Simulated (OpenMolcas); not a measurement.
**N, step by step**

Wanted: a series of 9 runs (ROHF/cc-pVTZ, CASSCF(5,4)/cc-pVTZ, CASPT2(5,4)/cc-pVTZ, CASPT2[IPEA 0](5,4)/cc-pVTZ, SC-NEVPT2(5,4)/cc-pVTZ, PC-NEVPT2(5,4)/cc-pVTZ, MC-PDFT[tPBE](5,4)/cc-pVTZ, MC-PDFT[ftPBE](5,4)/cc-pVTZ, and more) of N. 

Program for the calculation: OpenMolcas 26.06.

## (1) The energy at ROHF/cc-pVTZ (run 1)

Contents of step1.inp:

```
* N Hartree-Fock
&GATEWAY
BasLib=$CurrDir
Coord
1
angstrom
N        0.000000       0.000000       0.000000
Basis=cc-pVTZ
Group=NoSym
&SEWARD
&SCF
UHF
Spin=4
PrOrbitals=1 1
&RASSCF
FileOrb=$Project.UnaOrb
Spin=4
Nactel=3 0 0
Inactive=2
Ras2=3
OutOrbitals=Canonical
OrbListing=Nothing
```

The basis set cc-pVTZ is read from a file made from the Basis Set Exchange's data (not shown).

On the command line:

```sh
$ export MOLCAS_MEM=1860
$ pymolcas step1.inp > step1.log
```

Log, shortened:

```text
--- Start Module: gateway ---
[...]
--- Stop Module: gateway /rc=_RC_ALL_IS_WELL_ ---
[...]
      Basis functions           30
[...]
--- Start Module: scf ---
[...]
       Convergence after  10 Iterations
[...]
::    Total SCF energy                                -54.4006862065
[...]
      Total spin, S                                     1.5015219106
[...]
--- Stop Module: scf /rc=_RC_ALL_IS_WELL_ ---
--- Start Module: rasscf ---
[...]
      Number of active orbitals                  3
[...]
      Spin quantum number                      1.5
[...]
      Active orbitals                            3
[...]
      Number of CSFs                             1
[...]
      Number of root(s) required                 1
[...]
      Convergence after  7 iterations
[...]
      printout of CI-coefficients larger than  0.05 for root  1
      energy=     -54.397358
      conf/sym  111     Coeff  Weight
             1  uuu   1.00000 1.00000
      Natural orbitals and occupation numbers for root  1
      sym 1:   1.000000   1.000000   1.000000
      ************************************************************************************************************************
      *                                                    Final results                                                     *
[...]
::    RASSCF root number  1 Total energy:    -54.39735785
[...]
      Total electronic charge=    7.000000
      Total            charge=   -0.000000
[...]
      Dipole Moment (debye):
      Origin of the operator (angstrom)=    0.0000    0.0000    0.0000
                   X=  3.8923E-13               Y= -7.1730E-13               Z=  4.4209E-13           Total=  9.2815E-13
      Quadrupole Moment (debye*angstrom):
[...]
--- Stop Module: rasscf /rc=_RC_ALL_IS_WELL_ ---
[...]
```

Wall time 3.9 s (1 thread of Intel Xeon Platinum 8259CL at 2.50GHz (Skylake/Cascade Lake), shared host); peak memory 0.37 GiB.

## (2) The N atom: a single-point energy at CASSCF(5,4)/cc-pVTZ (run 2)

Contents of step2.input:

```
&GATEWAY
 BasLib=$CurrDir
 Coord
 1
 angstrom
 N        0.000000       0.000000       0.000000
 Basis=cc-pVTZ
 Group=NoSym

&SEWARD

&RASSCF
 FileOrb=$CurrDir/step1.RasOrb
 Spin=4
 Nactel=5 0 0
 Inactive=1
 Ras2=4
 OrbListing=Nothing
```

The basis set cc-pVTZ is read from a file made from the Basis Set Exchange's data (not shown).

On the command line:

```sh
$ export MOLCAS_MEM=1860
$ pymolcas step2.input > step2.log
```

Log, shortened:

```text
--- Start Module: gateway ---
[...]
--- Stop Module: gateway /rc=_RC_ALL_IS_WELL_ ---
--- Start Module: seward ---
[...]
      Basis functions           30
--- Stop Module: seward /rc=_RC_ALL_IS_WELL_ ---
[...]
--- Start Module: rasscf ---
[...]
      Number of active orbitals                  4
[...]
      Spin quantum number                      1.5
[...]
      Active orbitals                            4
[...]
      Number of CSFs                             4
[...]
      Number of root(s) required                 1
[...]
 ###    WARNING: Problems in orbital optimization.                           ###
 ###############################################################################
  Warning: In symmetry  1, orbital p=   2 has diagonal density matrix element D(p,p) close to two. (2 - D(p,p))=  4.440892E-16
[...]
 ###    WARNING: Problems in orbital optimization.                           ###
 ###############################################################################
  Warning: In symmetry  1, orbital p=   2 has diagonal density matrix element D(p,p) close to two. (2 - D(p,p))=  8.881784E-16
[...]
 ###    WARNING: Problems in orbital optimization.                           ###
 ###############################################################################
  Warning: In symmetry  1, orbital p=   2 has diagonal density matrix element D(p,p) close to two. (2 - D(p,p))=  0.000000E+00
[...]
      Convergence after  4 iterations
[...]
      printout of CI-coefficients larger than  0.05 for root  1
      energy=     -54.397358
      conf/sym  1111     Coeff  Weight
             1  2uuu   1.00000 1.00000
      Natural orbitals and occupation numbers for root  1
      sym 1:   2.000000   1.000000   1.000000   1.000000
      ************************************************************************************************************************
      *                                                    Final results                                                     *
[...]
::    RASSCF root number  1 Total energy:    -54.39735785
[...]
      Total electronic charge=    7.000000
      Total            charge=   -0.000000
[...]
      Dipole Moment (debye):
      Origin of the operator (angstrom)=    0.0000    0.0000    0.0000
                   X=  1.7483E-13               Y= -3.7549E-13               Z=  3.5904E-13           Total=  5.4815E-13
      Quadrupole Moment (debye*angstrom):
[...]
--- Stop Module: rasscf /rc=_RC_ALL_IS_WELL_ ---
[...]
```

It took 2.8 s on 1 thread of Intel Xeon Platinum 8259CL at 2.50GHz (Skylake/Cascade Lake), shared host; peak memory 0.37 GiB.

Runs 3 to 8 aren't shown in full; the table further down has their settings and results.

## (3) The N atom: the energy at MRCI(5,4)/cc-pVTZ (run 9)

Contents of step9.inp:

```
&gateway
  baslib=$CurrDir
  coord
  1
  angstrom
  N        0.000000       0.000000       0.000000
  basis=cc-pVTZ
  group=NoSym

&seward

&rasscf
  fileorb=$CurrDir/step2.RasOrb
  spin=4
  nactel=5 0 0
  inactive=1
  ras2=4
  orblisting=Nothing

&motra
  lumorb
  frozen=1

&guga
  electrons=5
  spin=4
  inactive=0
  active=4
  ciall=1

&mrci
  sdci
```

The basis set cc-pVTZ is read from a file made from the Basis Set Exchange's data (not shown).

On the command line:

```sh
$ export MOLCAS_MEM=1860
$ pymolcas step9.inp > step9.log
```

Log, shortened:

```text
--- Start Module: gateway ---
[...]
--- Stop Module: gateway /rc=_RC_ALL_IS_WELL_ ---
[...]
      Basis functions           30
[...]
      Number of active orbitals                  4
[...]
      Spin quantum number                      1.5
[...]
      Active orbitals                            4
[...]
      Number of CSFs                             4
[...]
      Number of root(s) required                 1
[...]
 ###    WARNING: Problems in orbital optimization.                           ###
 ###############################################################################
  Warning: In symmetry  1, orbital p=   2 has diagonal density matrix element D(p,p) close to two. (2 - D(p,p))=  0.000000E+00
[...]
      Convergence after  4 iterations
[...]
      printout of CI-coefficients larger than  0.05 for root  1
      energy=     -54.397358
      conf/sym  1111     Coeff  Weight
             1  2uuu   1.00000 1.00000
      Natural orbitals and occupation numbers for root  1
      sym 1:   2.000000   1.000000   1.000000   1.000000
      ************************************************************************************************************************
      *                                                    Final results                                                     *
[...]
::    RASSCF root number  1 Total energy:    -54.39735785
[...]
      Dipole Moment (debye):
      Origin of the operator (angstrom)=    0.0000    0.0000    0.0000
                   X=  1.9981E-13               Y= -3.7786E-13               Z=  3.8810E-13           Total=  5.7734E-13
      Quadrupole Moment (debye*angstrom):
[...]
      *** WARNING: Default frozen orbitals is overwritten by user input.
      *** Default values:   1
[...]
--- Start Module: guga ---
[...]
--- Stop Module: guga /rc=_RC_ALL_IS_WELL_ ---
--- Start Module: mrci ---
[...]
       (But an ACPF correction will be computed)
       USE THE DEFAULT ACPF G-VALUE GFAC=  0.40000000000000002
[...]
                      CI ENERGY:   -54.51212677
[...]
                ACPF CORRECTION:    -0.00260263
[...]
      Total electronic charge=    7.000000
      Total            charge=    0.000000
[...]
     ACPF CORRECTION:     -0.00260263
[...]
  CI State   1     Total energy:    -54.51212677     QDav:     -0.00440430     QACPF:     -0.00260263
[...]
--- Stop Module: mrci /rc=_RC_ALL_IS_WELL_ ---
[...]
```

It took 2.8 s on 1 thread of Intel Xeon Platinum 8259CL at 2.50GHz (Skylake/Cascade Lake), shared host; peak memory 0.37 GiB.

## (4) Overview of the runs

```
run                        level   active rule  inactive  energy (Eh)  dipole moment (D) of the reference  wall time
  1                 ROHF/cc-pVTZ             –         –   -54.397358                                0.00      3.9 s
  2          CASSCF(5,4)/cc-pVTZ  full valence         1   -54.397358                                0.00      2.8 s
  3          CASPT2(5,4)/cc-pVTZ  full valence         1   -54.500692                                0.00      2.9 s
  4  CASPT2[IPEA 0](5,4)/cc-pVTZ  full valence         1   -54.508522                                0.00      2.9 s
  5       SC-NEVPT2(5,4)/cc-pVTZ  full valence         1   -54.494252                                0.00      2.8 s
  6       PC-NEVPT2(5,4)/cc-pVTZ  full valence         1   -54.494343                                0.00      2.9 s
  7   MC-PDFT[tPBE](5,4)/cc-pVTZ  full valence         1   -54.525905                                0.00      2.8 s
  8  MC-PDFT[ftPBE](5,4)/cc-pVTZ  full valence         1   -54.538154                                0.00      2.9 s
  9            MRCI(5,4)/cc-pVTZ  full valence         1   -54.512127                                0.00      2.8 s
```

## (5) What came out

| quantity | value |
| --- | --- |
| N atom, run 9: total energy | -54.51213 Eh |
| N atom, run 9: dipole moment (CASSCF density) | 0.00 D |

What this shows: Below the ROHF energy at the same shape and in the same basis (cc-pVTZ): CASSCF(5,4) +0.0 mEh; CASPT2(5,4) -103.3 mEh; CASPT2[IPEA 0](5,4) -111.2 mEh; SC-NEVPT2(5,4) -96.9 mEh; PC-NEVPT2(5,4) -97.0 mEh; MRCI(5,4) -114.8 mEh. Active-space methods hold only the correlation inside their space unless a perturbation or CI step follows. All runs together took 27 s, the longest 3.9 s.
